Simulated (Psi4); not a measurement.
**CH6AlOSi (SMILES [CH3][Al][O][SiH3]): U-r2SCAN/6-311+G(d,p) (density fitting with def2-universal-jkfit, sweep point 3)**

What is the vertical doublet–quartet gap of CH6AlOSi at U-r2SCAN/6-311+G** (density fitting with def2-universal-jkfit, sweep point 3)? 

The calculation is run with Psi4 1.11.

3 further runs of the same task are left out: 3 that didn't finish.

## 1. The system as given

The species is CH6AlOSi (10 atoms), meant as a doublet with charge 0. SMILES: `[CH3][Al][O][SiH3]`. Geometry: relaxed at PBE0-D4/def2-TZVP. This is one conformer, not always the lowest.

Bond lengths: C1–Al2 1.967 Å, Al2–O3 1.696 Å, O3–Si4 1.625 Å, C1–H5 1.095 Å, C1–H6 1.095 Å, C1–H7 1.091 Å, Si4–H8 1.489 Å, Si4–H9 1.487 Å, Si4–H10 1.488 Å. Some angles: C1–Al2–O3 116.4°, Al2–O3–Si4 163.5°, Al2–C1–H5 108.9°, Al2–C1–H6 109.0°, Al2–C1–H7 113.2°, O3–Si4–H8 111.1°, O3–Si4–H9 110.0°, O3–Si4–H10 110.0°, H5–C1–H6 107.8°, H5–C1–H7 108.9°.

## 2. A single-point energy at U-r2SCAN/6-311+G(d,p) (density fitting with def2-universal-jkfit, sweep point 3)

Contents of run.py:

```python
import psi4

psi4.set_memory(1600000000)
psi4.set_num_threads(1)
psi4.set_output_file('output.dat', False)

mol = psi4.geometry("""
0 2
C      0.46071523     3.74505923    -2.53487862
Al     2.05318743     0.56805167    -1.44771918
O      0.36698481    -1.24854205     0.58411435
Si    -0.54405215    -3.51375676     2.44530561
H     -1.32469801     3.31042223    -3.48559984
H      0.02796795     4.88702073    -0.86492765
H      1.64368378     4.84903724    -3.81138862
H      1.29786390    -5.64007659     2.42603040
H     -3.04434879    -4.49339078     1.61514892
H     -0.78045689    -2.56057890     5.07939485
units bohr
symmetry c1
""")

psi4.set_options({
    'basis': '6-311+G**',
    'reference': 'uks',
    'puream': True,
    'scf_type': 'df',
    'dft_radial_points': 99,
    'dft_spherical_points': 590,
    'df_basis_scf': 'def2-universal-jkfit',
    'maxiter': 100,
})

E, wfn = psi4.energy("r2scan", return_wfn=True)
print(f'total energy {E:.8f} hartree = {E * 27.211386:.5f} eV')
```

Launch:

```
$ python run.py
```

output.dat:

```text
[...]
  Running in c1 symmetry.
[...]
  Nuclear repulsion =  190.782871629152282
[...]
  Multiplicity = 2
[...]
  Nalpha       = 24
  Nbeta        = 23
[...]
    Number of basis functions: 140
[...]
   @DF-UKS iter   1:  -648.15136776338170   -1.61305e-01   9.05563e-03 ADIIS/DIIS
[...]
   @DF-UKS iter  10:  -648.84453500983909   -6.73047e-08   7.55386e-07 DIIS
[...]
   @S^2 Observed:                7.534585022E-01
[...]
    Orbital Energies [Eh]
    ---------------------
    Alpha Occupied:
       1A    -65.824015     2A    -55.757865     3A    -18.938293
       4A    -10.014870     5A     -5.208360     6A     -4.069067
       7A     -3.551567     8A     -3.549215     9A     -3.549201
      10A     -2.611284    11A     -2.607412    12A     -2.603638
      13A     -0.935012    14A     -0.655794    15A     -0.514632
      16A     -0.411439    17A     -0.374200    18A     -0.373868
      19A     -0.352611    20A     -0.351982    21A     -0.306223
      22A     -0.283037    23A     -0.281431    24A     -0.175104
    Alpha Virtual:
      25A     -0.065948    26A     -0.008757    27A      0.013359
[...]
  @DF-UKS Final Energy:  -648.84453500983909
   => Energetics <=
    Nuclear Repulsion Energy =            190.7828716291522824
    One-Electron Energy =               -1277.1024611123102659
    Two-Electron Energy =                 493.3059262926691417
    DFT Exchange-Correlation Energy =     -55.8308718193504063
    Empirical Dispersion Energy =           0.0000000000000000
    VV10 Nonlocal Energy =                  0.0000000000000000
    Total Energy =                       -648.8445350098390918
[...]
 Multipole Moments:
 ------------------------------------------------------------------------------------
     Multipole            Electronic (a.u.)      Nuclear  (a.u.)        Total (a.u.)
 ------------------------------------------------------------------------------------
 L = 1.  Multiply by 2.5417464519 to convert [e a0] to [Debye]
 Dipole X            :          3.6092555           -3.4813943            0.1278611
 Dipole Y            :         -1.1966185            1.4716587            0.2750402
 Dipole Z            :         -1.1953530            0.9562121           -0.2391409
 Magnitude           :                                                    0.3862434
[...]
```

On the terminal:

```text
total energy -648.84453501 hartree = -17655.95910 eV
```

Run time: 2 min. Hardware: 1 thread of Intel Xeon Platinum 8259CL at 2.50GHz (Skylake/Cascade Lake), shared host; peak memory 1.3 GiB.

## 3. The quartet, same level

Contents of job.py:

```python
import psi4

psi4.set_memory('1600 MB')
psi4.set_num_threads(1)
psi4.core.set_output_file('psi4.out', False)

m = psi4.geometry("""
0 4
C      0.46071523     3.74505923    -2.53487862
Al     2.05318743     0.56805167    -1.44771918
O      0.36698481    -1.24854205     0.58411435
Si    -0.54405215    -3.51375676     2.44530561
H     -1.32469801     3.31042223    -3.48559984
H      0.02796795     4.88702073    -0.86492765
H      1.64368378     4.84903724    -3.81138862
H      1.29786390    -5.64007659     2.42603040
H     -3.04434879    -4.49339078     1.61514892
H     -0.78045689    -2.56057890     5.07939485
units bohr
symmetry c1
""")

psi4.set_options({
    'basis': '6-311+G**',
    'reference': 'uks',
    'puream': True,
    'scf_type': 'df',
    'dft_radial_points': 99,
    'dft_spherical_points': 590,
    'df_basis_scf': 'def2-universal-jkfit',
    'maxiter': 100,
})

E = psi4.energy("R2SCAN", molecule=m)
print(f'R2SCAN energy: {E:.10f} Eh')
for k, v in sorted(psi4.core.scalar_variables().items()):
    print(f'{k:45s} {v:18.10f}')
```

Launch:

```
$ python job.py
```

psi4.out:

```text
[...]
  Running in c1 symmetry.
[...]
  Nuclear repulsion =  190.782871629152282
[...]
  Multiplicity = 4
[...]
  Nalpha       = 25
  Nbeta        = 22
[...]
    Number of basis functions: 140
[...]
   @DF-UKS iter   1:  -647.78459266002210    2.05471e-01   9.28007e-03 ADIIS/DIIS
[...]
   @DF-UKS iter  16:  -648.64014313068924   -3.66953e-08   4.66677e-07 DIIS
[...]
   @S^2 Observed:                3.755635002E+00
[...]
    Orbital Energies [Eh]
    ---------------------
    Alpha Occupied:
       1A    -65.845868     2A    -55.751786     3A    -18.967673
       4A    -10.093285     5A     -5.230191     6A     -4.063978
       7A     -3.573591     8A     -3.571375     9A     -3.570586
      10A     -2.604538    11A     -2.602964    12A     -2.601726
      13A     -0.962039    14A     -0.725433    15A     -0.536765
      16A     -0.438435    17A     -0.428676    18A     -0.426183
      19A     -0.386209    20A     -0.377855    21A     -0.370097
      22A     -0.314137    23A     -0.298756    24A     -0.180377
      25A     -0.086660
    Alpha Virtual:
[...]
  @DF-UKS Final Energy:  -648.64014313068924
   => Energetics <=
    Nuclear Repulsion Energy =            190.7828716291522824
    One-Electron Energy =               -1275.9257291666153833
    Two-Electron Energy =                 492.2810510226745464
    DFT Exchange-Correlation Energy =     -55.7783366159007983
    Empirical Dispersion Energy =           0.0000000000000000
    VV10 Nonlocal Energy =                  0.0000000000000000
    Total Energy =                       -648.6401431306892391
[...]
 Multipole Moments:
 ------------------------------------------------------------------------------------
     Multipole            Electronic (a.u.)      Nuclear  (a.u.)        Total (a.u.)
 ------------------------------------------------------------------------------------
 L = 1.  Multiply by 2.5417464519 to convert [e a0] to [Debye]
 Dipole X            :          2.6162576           -3.4813943           -0.8651368
 Dipole Y            :         -0.9082068            1.4716587            0.5634520
 Dipole Z            :         -0.8724365            0.9562121            0.0837756
 Magnitude           :                                                    1.0358369
[...]
```

The script printed:

```text
R2SCAN energy: -648.6401431307 Eh
CURRENT ENERGY                                   -648.6401431307
CURRENT REFERENCE ENERGY                         -648.6401431307
DD SOLVATION ENERGY                                 0.0000000000
DFT FUNCTIONAL TOTAL ENERGY                      -648.6401431307
DFT TOTAL ENERGY                                 -648.6401431307
DFT VV10 ENERGY                                     0.0000000000
DFT XC ENERGY                                     -55.7783366159
GRID ELECTRONS ALPHA                               25.0000003646
GRID ELECTRONS BETA                                22.0000002595
GRID ELECTRONS TOTAL                               47.0000006241
NUCLEAR REPULSION ENERGY                          190.7828716292
ONE-ELECTRON ENERGY                             -1275.9257291666
PCM POLARIZATION ENERGY                             0.0000000000
PE ENERGY                                           0.0000000000
SCF ITERATION ENERGY                             -648.6401431307
SCF ITERATIONS                                     16.0000000000
SCF TOTAL ENERGY                                 -648.6401431307
TWO-ELECTRON ENERGY                               492.2810510227
XC GRID RADIAL POINTS                              99.0000000000
XC GRID SPHERICAL POINTS                          590.0000000000
XC GRID TOTAL POINTS                           558006.0000000000
```

It took 3.1 min on 1 thread of Intel Xeon Platinum 8259CL at 2.50GHz (Skylake/Cascade Lake), shared host; peak memory 1.3 GiB.

## 4. Results

Level: U-r2SCAN/6-311+G** (density fitting with def2-universal-jkfit, sweep point 3).

| quantity | value |
| --- | --- |
| doublet: total energy | -648.84454 Eh |
| doublet: dipole moment | 0.98 D |
| doublet: HOMO energy (highest over α and β) | -4.76 eV |
| doublet: LUMO energy (lowest over α and β) | -2.58 eV |
| doublet: ⟨S²⟩ | 0.753 |
| quartet: total energy | -648.64014 Eh |
| quartet: dipole moment | 2.63 D |
| quartet: HOMO energy (highest over α and β) | -2.36 eV |
| quartet: ⟨S²⟩ | 3.756 |
| vertical energy of the quartet above the doublet | 5.562 eV |

What this shows: At this shape the quartet lies 5.56 eV (128 kcal/mol) above the doublet.
